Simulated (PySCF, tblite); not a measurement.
# C5H10BNS2: geometry, infrared bands and NMR shifts

Wanted: the infrared bands and NMR shifts of C5H10BNS2 (`CC#[N+][BH2-]SCC(C)=S`), by calculation.

Computed with tblite 0.8.0 and PySCF 2.14.0, with density-fitted response routines of our own, on a single molecule in the gas phase. Atoms are numbered from 0 throughout.

### Step 1. Starting geometry

19 atoms, charge 0, multiplicity 1; geometry from: force field or distance geometry start.

Bonds of the start (Å): C0–C1 1.45, C1–N2 1.19, N2–B3 1.48, B3–S4 1.87, S4–C5 1.79, C5–C6 1.51, C6–C7 1.49, C6–S8 1.43, C0–H9 1.10, C0–H10 1.13, C0–H11 1.12, B3–H12 1.23, B3–H13 1.21, C5–H14 1.11, C5–H15 1.13, C7–H16 1.11, C7–H17 1.11, C7–H18 1.12.

### Step 2. Relaxing the molecule with GFN2-xTB

What the job is given:

```
{"job": {"kind": "relax", "xc": "GFN2-xTB", "basis": "xTB"}, "charge": 0, "multiplicity": 1}
C     -4.398600     0.574400    -0.227400
C     -3.101800    -0.023100    -0.486700
N     -2.044400    -0.527600    -0.678200
B     -0.736600    -1.145000    -0.970700
S      0.677900     0.052600    -0.758400
C      1.460000     0.034400     0.850600
C      2.593000     1.022400     0.955700
C      3.725700     0.829600     0.003700
S      2.593300     2.079500     1.925400
H     -4.328200     1.647300    -0.468500
H     -4.721600     0.411900     0.841900
H     -5.203200     0.148100    -0.876200
H     -0.583900    -2.057500    -0.164600
H     -0.777700    -1.647700    -2.068500
H      0.733400     0.229100     1.673000
H      1.939700    -0.961000     1.071600
H      3.905600    -0.239200    -0.234500
H      3.595600     1.442400    -0.907000
H      4.661800     1.169000     0.511200
```

Run with:

```console
$ OMP_NUM_THREADS=1 python probes_run.py task.json out
```

One launch serves the whole session: the jobs run in the order shown.

**Question.** This job is followed by: GFN2-xTB harmonic vibrations, gas phase; GIAO PBE0/pcSseg-1 NMR shielding, non-relativistic, gas phase. What will the session give for the following? strongest single infrared mode (GFN2-xTB); zero-point energy (GFN2-xTB); ¹³C shifts against TMS (PBE0/pcSseg-1); ¹H shifts against TMS (PBE0/pcSseg-1, means over atoms taken as alike); ¹⁵N shifts against NH3 (PBE0/pcSseg-1); ¹¹B shifts against BF3·OEt2 (PBE0/pcSseg-1); ³³S shifts against CS2 (PBE0/pcSseg-1); surface potential, least and greatest.

As calculated:

| quantity | value |
| --- | --- |
| strongest single infrared mode (GFN2-xTB) | 2504 cm⁻¹, 112 km/mol |
| zero-point energy (GFN2-xTB) | 88.0 kcal/mol |
| ¹³C shifts against TMS (PBE0/pcSseg-1) | 270.8, 124.8, 59.3, 43.0, 4.1 ppm |
| ¹H shifts against TMS (PBE0/pcSseg-1, means over atoms taken as alike) | 3.95, 3.10, 2.76, 2.71 ppm |
| ¹⁵N shifts against NH3 (PBE0/pcSseg-1) | 220.5 ppm |
| ¹¹B shifts against BF3·OEt2 (PBE0/pcSseg-1) | -25.1 ppm |
| ³³S shifts against CS2 (PBE0/pcSseg-1) | 738, -3 ppm |
| surface potential, least and greatest | -1.39 V and 1.80 V |

The optimisation took 254 steps and gained 1.913 eV; among the close pairs (by a distance rule), C6–S8 changed most, from 1.434 to 1.635 Å. The lowest mode is imaginary (38i cm⁻¹), so the xTB geometry is not a minimum. The strongest single mode, at 2504 cm⁻¹, moves mainly H12. GFN2-xTB is a fitted tight-binding method: band positions and strengths are rough. Its intensities can rank the bands wrongly. The most deshielded carbon is C6 (thiocarbonyl carbon), at 270.8 ppm: low-lying n→π* states of the double bond to the heteroatom give a large paramagnetic term (-346 ppm). At PBE0/pcSseg-1: Shielding is most anisotropic at S8 (span 1585 ppm, paramagnetic term -1298 ppm). At PBE0/pcSseg-1, counted by nearest atom on the grid, the HOMO lies on S4 52 %; S8 29 %, the LUMO on C6 41 %; S8 29 %.

Wall times with 19 atoms in the input: PBE0/pcSseg-1 NMR shielding in PySCF, 1.8 min, on one thread of Arm Neoverse N1. The hosts were shared with other jobs.
